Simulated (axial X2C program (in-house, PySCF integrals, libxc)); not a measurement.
# All-electron X2C curves of TaF⁻, part 2 of 2

Computed with an in-house X2C program for linear molecules on PySCF integrals; all-electron X2C, Ta dyall-acv3z, F dyall-av3z. Earlier steps stand in the parts before.

**9. PBE0, 2c**

State followed: Ω = 1/2 (excess of +ω over −ω: ω = -1/2, ω = -3/2, ω = 5/2). The scan is laid around 1.899 Å, a first estimate of the minimum, and this SCF restarts from the orbitals of the search.

Output at 1.899 Å:

```text
two-component X2C + atomic mean field  PBE0
basis functions 248  fitting functions 1231  grid points 5080
iter        total energy     max residual
   1     -15703.453160440     7.32e-06
   2     -15703.453160445     8.92e-06
   3     -15703.453160447     2.87e-06
   4     -15703.453160448     2.36e-06
converged
one-electron -21921.36791199  Coulomb 6379.26851440  exact exchange -81.40998411  xc functional -249.67002478  nuclear repulsion 183.08026729  atomic mean-field constant -13.35402126
```

Along the bond, energies from the lowest point:

| R (Å) | E (eV) | μ (D) | HOMO (eV) | LUMO (eV) | iterations |
| --- | --- | --- | --- | --- | --- |
| 1.652 | 0.9414 | 2.56 | 0.91 | 1.68 | 18 |
| 1.728 | 0.3798 | 2.30 | 0.88 | 1.75 | 18 |
| 1.785 | 0.1461 | 2.04 | 0.82 | 1.80 | 18 |
| 1.842 | 0.0294 | 1.75 | 0.74 | 1.85 | 17 |
| 1.899 | 0.0000 | 1.44 | 0.65 | 1.89 | 4 |
| 1.966 | 0.0462 | 1.06 | 0.53 | 1.90 | 16 |
| 2.032 | 0.1529 | 0.66 | 0.46 | 1.91 | 16 |
| 2.117 | 0.3467 | 0.11 | 0.39 | 1.91 | 16 |
| 2.222 | 0.6290 | -0.59 | 0.30 | 1.92 | 16 |
| 2.374 | 1.0646 | -1.66 | 0.14 | 1.94 | 17 |

Dipoles are positive if F is the positive end and refer to the centre of mass.

Outer spinors at the reference distance:

```csv
ω,occupied,ε (eV),atomic character,λ mixture
1/2,yes,-22.19,100% Ta f,"53% σ, 47% π"
-1/2,yes,-22.18,100% Ta f,"61% σ, 39% π"
3/2,yes,-22.16,100% Ta f,"64% π, 36% δ"
-3/2,yes,-22.11,100% Ta f,"74% π, 26% δ"
5/2,yes,-22.10,100% Ta f,"79% δ, 21% φ"
7/2,yes,-22.04,100% Ta f,100% φ
-5/2,yes,-21.96,100% Ta f,"87% δ, 13% φ"
-7/2,yes,-21.75,100% Ta f,100% φ
-1/2,yes,-7.75,"86% F p, 8% Ta d",100% σ
1/2,yes,-7.73,"85% F p, 8% Ta d",100% σ
-1/2,yes,-7.12,"86% F p, 8% Ta d, 3% Ta f",100% π
1/2,yes,-6.98,"88% F p, 6% Ta d, 3% Ta f",100% π
3/2,yes,-6.94,"87% F p, 7% Ta d, 3% Ta f",100% π
-3/2,yes,-6.93,"88% F p, 6% Ta d, 3% Ta f",100% π
1/2,yes,-1.11,"71% Ta s, 13% Ta d, 7% F p",100% σ
-3/2,yes,-0.06,99% Ta d,"99% δ, 1% π"
-1/2,yes,0.26,"78% Ta s, 10% Ta p, 5% F p",100% σ
5/2,yes,0.51,99% Ta d,100% δ
-1/2,yes,0.65,"72% Ta d, 20% Ta p, 4% F p","96% π, 4% σ"
3/2,no,1.89,100% Ta p,100% π
1/2,no,1.90,100% Ta p,100% π
-3/2,no,1.90,100% Ta p,100% π
-1/2,no,1.90,99% Ta p,"68% σ, 32% π"
```

PBE0 fields in the half plane through the axis: z from -2.4 to 4.2 Å across, distance from the axis 0.15 to 2.25 Å upwards; Ta lies at z = 0 and F at z = 1.899 Å; the ELF is damped to zero where the density is low.

log10 density (e/bohr³). Ten even steps from '0' (-5.03 ) to '9' (1.79 ):
```
22333333333332222111000
23333344443333222211100
33334444444433333221100
33344445544444443322110
33344455555444544432210
33344556665555655443211
33344567776556766543221
33344678987667876543221
```

ELF. Ten even steps from ' ' (0.00 ) to '@' (0.86 ):
```
--++**####%%####****==::..                    
==**##%%%%%%%%####**==::..                    
**####%%%%####****++--::                      
**########**++++====::..  ....::....          
**##**++==----======::....--++++==--..        
**++==::..::==******--..--##%%%%%%++--..      
++==::    ::**++--++**..++@@@@@@@@##==..      
++--..    ==****--**++::##@@..==@@%%++::      
```

Re = 1.893 Å, ωe = 568 cm⁻¹, ωexe = 3.11 cm⁻¹, Be = 0.2735 cm⁻¹, De = 3.61 eV, μ = 1.47 D.

**10. HF, 2c**

The SCF at the reference distance of 1.899 Å:

```text
two-component X2C + atomic mean field  HF
basis functions 248  fitting functions 1231  grid points 5080
iter        total energy     max residual
   1     -15698.013087995     5.61e-01
   2     -15698.065654383     2.52e-02
   3     -15698.068471993     2.95e-02
   4     -15698.072382101     2.46e-03
   5     -15698.073463706     1.76e-03
   6     -15698.074148871     1.28e-03
   7     -15698.074811642     7.50e-04
   8     -15698.075250022     4.37e-04
   9     -15698.075411183     4.29e-04
  10     -15698.075493230     3.91e-04
  11     -15698.075527843     3.02e-04
  12     -15698.075546497     1.80e-04
  13     -15698.075552451     8.48e-05
  14     -15698.075554111     2.96e-05
  15     -15698.075554425     1.88e-05
  16     -15698.075554541     1.10e-05
  17     -15698.075554587     6.45e-06
  18     -15698.075554609     4.54e-06
  19     -15698.075554623     3.85e-06
  20     -15698.075554630     3.17e-06
  21     -15698.075554634     2.40e-06
  22     -15698.075554637     1.44e-06
  23     -15698.075554639     2.24e-06
  24     -15698.075554639     1.95e-06
converged
one-electron -21922.07261660  Coulomb 6380.22629355  exact exchange -325.95547761  xc functional 0.00000000  nuclear repulsion 183.08026729  atomic mean-field constant -13.35402126
```

No constants are quoted: the dipole of the solution doesn't run smoothly along the scan, a sign that its character may change, so the fit is set aside.

**11. BP86, 2c**

The SCF at the reference distance of 1.899 Å:

```text
two-component X2C + atomic mean field  BP86
basis functions 248  fitting functions 1231  grid points 5080
iter        total energy     max residual
   1     -15705.806473060     2.05e-01
   2     -15705.807526460     2.03e-02
   3     -15705.766223581     4.59e-02
   4     -15705.814563507     4.57e-03
   5     -15705.814811063     3.65e-03
   6     -15705.814997227     1.03e-03
   7     -15705.815019577     8.32e-04
   8     -15705.815008649     1.10e-03
   9     -15705.815031684     4.16e-04
  10     -15705.815035188     1.00e-04
  11     -15705.815035427     2.81e-05
  12     -15705.815035444     9.51e-06
  13     -15705.815035446     7.86e-07
  14     -15705.815035446     3.39e-07
converged
one-electron -21918.80294660  Coulomb 6376.62296606  exact exchange 0.00000000  xc functional -333.36130093  nuclear repulsion 183.08026729  atomic mean-field constant -13.35402126
```

Re = 1.891 Å, ωe = 566 cm⁻¹, ωexe = 3.17 cm⁻¹, Be = 0.2743 cm⁻¹, De = 3.67 eV, μ = 1.45 D.

**12. Correlated methods, 2c**

Correlated methods: 13 electrons correlated (frozen shells, counted by type: Ta 5 s, 4 p, 2 d, 1 f; F 1 s), 331 virtual spinors in MP2, 90 natural virtuals in coupled cluster.

Output of the correlated part at 1.899 Å:

```text
correlated 13  virtual 331  natural virtual 90  E(MP2) -0.362854188  MP2 remainder -0.025523673
iter   CCSD correlation   residual
   1     -0.334857411   1.75e-01
   2     -0.346965265   1.02e-01
   3     -0.353751448   6.77e-02
   4     -0.353913025   2.83e-02
   5     -0.354402426   1.40e-02
   6     -0.354706703   7.31e-03
   7     -0.354726213   4.48e-03
   8     -0.354774666   2.67e-03
   9     -0.354766997   1.79e-03
  10     -0.354785954   1.23e-03
  11     -0.354791760   8.51e-04
  12     -0.354793609   5.31e-04
  13     -0.354788729   2.90e-04
  14     -0.354786956   1.57e-04
  15     -0.354785913   8.85e-05
  16     -0.354785529   5.30e-05
  17     -0.354785436   3.14e-05
  18     -0.354785290   2.06e-05
  19     -0.354784947   1.37e-05
  20     -0.354784939   9.05e-06
(T) -0.013571423  T1 0.0840  D1 0.2825  max T2 0.118
```

MP2: No constants are quoted: the dipole of the HF reference doesn't run smoothly along the scan, a sign that its character may change, so the fit is set aside.

CCSD: No constants are quoted: the dipole of the HF reference doesn't run smoothly along the scan, a sign that its character may change, so the fit is set aside.

CCSD(T): No constants are quoted: the dipole of the HF reference doesn't run smoothly along the scan, a sign that its character may change, so the fit is set aside.

**13. A higher determinant, 2c**

State: Ω = 1/2 (excess of +ω over −ω: ω = 1/2).

Output at the reference distance:

```text
two-component X2C + atomic mean field  PBE0
basis functions 248  fitting functions 1231  grid points 5080
iter        total energy     max residual
   1     -15703.444887379     2.87e-06
   2     -15703.444887382     2.14e-06
   3     -15703.444887382     1.73e-06
converged
one-electron -21921.07592752  Coulomb 6378.97560386  exact exchange -81.40770137  xc functional -249.66310837  nuclear repulsion 183.08026729  atomic mean-field constant -13.35402126
```

| R (Å) | E above the lowest PBE0 point (eV) |
| --- | --- |
| 1.652 | n/a |
| 1.728 | 0.775 |
| 1.785 | 0.480 |
| 1.842 | 0.306 |
| 1.899 | 0.225 |
| 1.966 | 0.217 |
| 2.032 | 0.275 |
| 2.117 | 0.414 |
| 2.222 | 0.641 |

Re = 1.938 Å, ωe = 523 cm⁻¹, ωexe = 3.04 cm⁻¹, Be = 0.261 cm⁻¹, μ = 0.87 D. Te = 0.21 eV. As a difference of two determinants it need not be a gap between pure terms.

**14. The 2c curves together**

Energy (eV) of the followed determinant, 2c, from each level's lowest point:

| R (Å) | PBE0 | HF (dipole not smooth) | MP2 (HF's dipole not smooth) | CCSD (HF's dipole not smooth) | CCSD(T) (HF's dipole not smooth) | BP86 |
| --- | --- | --- | --- | --- | --- | --- |
| 1.652 | 0.941 | 1.134 | 1.368 | n/a | n/a | 0.940 |
| 1.728 | 0.380 | 0.550 | 0.573 | 0.516 | 0.513 | 0.371 |
| 1.785 | 0.146 | 0.252 | 0.286 | 0.241 | 0.238 | 0.138 |
| 1.842 | 0.029 | 0.079 | 0.108 | 0.078 | 0.077 | 0.026 |
| 1.899 | 0.000 | 0.001 | 0.018 | 0.003 | 0.003 | 0.000 |
| 1.966 | 0.046 | 0.000 | 0.000 | 0.000 | 0.000 | 0.049 |
| 2.032 | 0.153 | 0.068 | 0.052 | 0.066 | 0.066 | 0.155 |
| 2.117 | 0.347 | 0.222 | 0.190 | 0.221 | 0.221 | 0.347 |
| 2.222 | 0.629 | 0.468 | 0.426 | n/a | n/a | 0.624 |
| 2.374 | 1.065 | 0.872 | 0.822 | n/a | n/a | 1.049 |

Time for the job: 7.8 min (1 thread of Intel Xeon at 2.60GHz (Ice Lake), shared host); peak memory 0.93 GiB.

**15. What came out**

What follows sums up all 2 parts.

Lowest determinant that the search found at its distance, spin-free: M_S = 3/2, Λ = 1 (beyond closed shells: π+α, δ+α, δ-α).

Lowest determinant that the search found at its distance, 2c: Ω = 1/2 (excess of +ω over −ω: ω = -1/2, ω = -3/2, ω = 5/2).

```json
{"Hamiltonian": "spin-free", "level": "PBE0", "Re (Å)": "1.894", "ωe (cm⁻¹)": "564", "De (eV)": "3.73", "μ (D)": "1.49"}
{"Hamiltonian": "spin-free", "level": "HF", "Re (Å)": "1.936", "ωe (cm⁻¹)": "545", "De (eV)": "3.29", "μ (D)": "4.88"}
{"Hamiltonian": "spin-free", "level": "CCSD", "Re (Å)": "1.938", "ωe (cm⁻¹)": "533", "De (eV)": "3.33", "μ (D)": "n/a"}
{"Hamiltonian": "spin-free", "level": "CCSD(T)", "Re (Å)": "1.937", "ωe (cm⁻¹)": "532", "De (eV)": "3.30", "μ (D)": "n/a"}
{"Hamiltonian": "spin-free", "level": "BP86", "Re (Å)": "1.887", "ωe (cm⁻¹)": "572", "De (eV)": "3.81", "μ (D)": "1.44"}
{"Hamiltonian": "2c", "level": "PBE0", "Re (Å)": "1.893", "ωe (cm⁻¹)": "568", "De (eV)": "3.61", "μ (D)": "1.47"}
{"Hamiltonian": "2c", "level": "BP86", "Re (Å)": "1.891", "ωe (cm⁻¹)": "566", "De (eV)": "3.67", "μ (D)": "1.45"}
```

Dipoles are positive if F is the positive end and refer to the centre of mass. No constants: spin-free MP2 (the reference is strongly spin-contaminated); 2c HF (the dipole of the solution doesn't run smoothly along the scan, a sign that its character may change, so the fit is set aside); 2c MP2 (the dipole of the HF reference doesn't run smoothly along the scan, a sign that its character may change, so the fit is set aside); 2c CCSD (the dipole of the HF reference doesn't run smoothly along the scan, a sign that its character may change, so the fit is set aside); 2c CCSD(T) (the dipole of the HF reference doesn't run smoothly along the scan, a sign that its character may change, so the fit is set aside). Spin-free ⟨S²⟩ is off its pure value at HF 4.27.

Time per point (s) on 1 thread of Intel Xeon at 2.60GHz (Ice Lake), shared host (2c runs); the times are rough: PBE0 1.6, BP86 0.73.

What this shows: At PBE0, going from spin-free to two-component changes Re by -1 mÅ, ωe by +0.7 %; the spin-free picture holds up (part of it comes from the scalar share of the two-electron terms). De moves by -0.11 eV; both De rest on single-determinant atoms, which can miss part of an open shell's spin–orbit lowering. The highest occupied level is positive near Re at PBE0 spin-free, BP86 spin-free, PBE0 2c, BP86 2c: there the basis may hold the extra electron.

De refers to Ta + F-, each in the lowest determinant found, which need not be this curve's own limit. Each curve is one determinant whose occupation by symmetry is held fixed; it was picked as the lowest of a PBE0 search that is not exhaustive. De is counted from the lowest determinant-based energies of the atoms at the same level, without counterpoise correction. Density functionals use the spin component along the axis (collinear). Coupled cluster ran in a truncated set of natural virtual spinors; the MP2 energy of the rest was added. With several unpaired electrons one determinant need not be a pure state. The spin-free determinant is spin-contaminated at some levels. With the outer-core shells frozen, correlated bond lengths of heavy atoms tend to come out a few hundredths of an ångström too long. T1 at Re is 0.056 (Lee–Taylor), above the customary mark of 0.02.
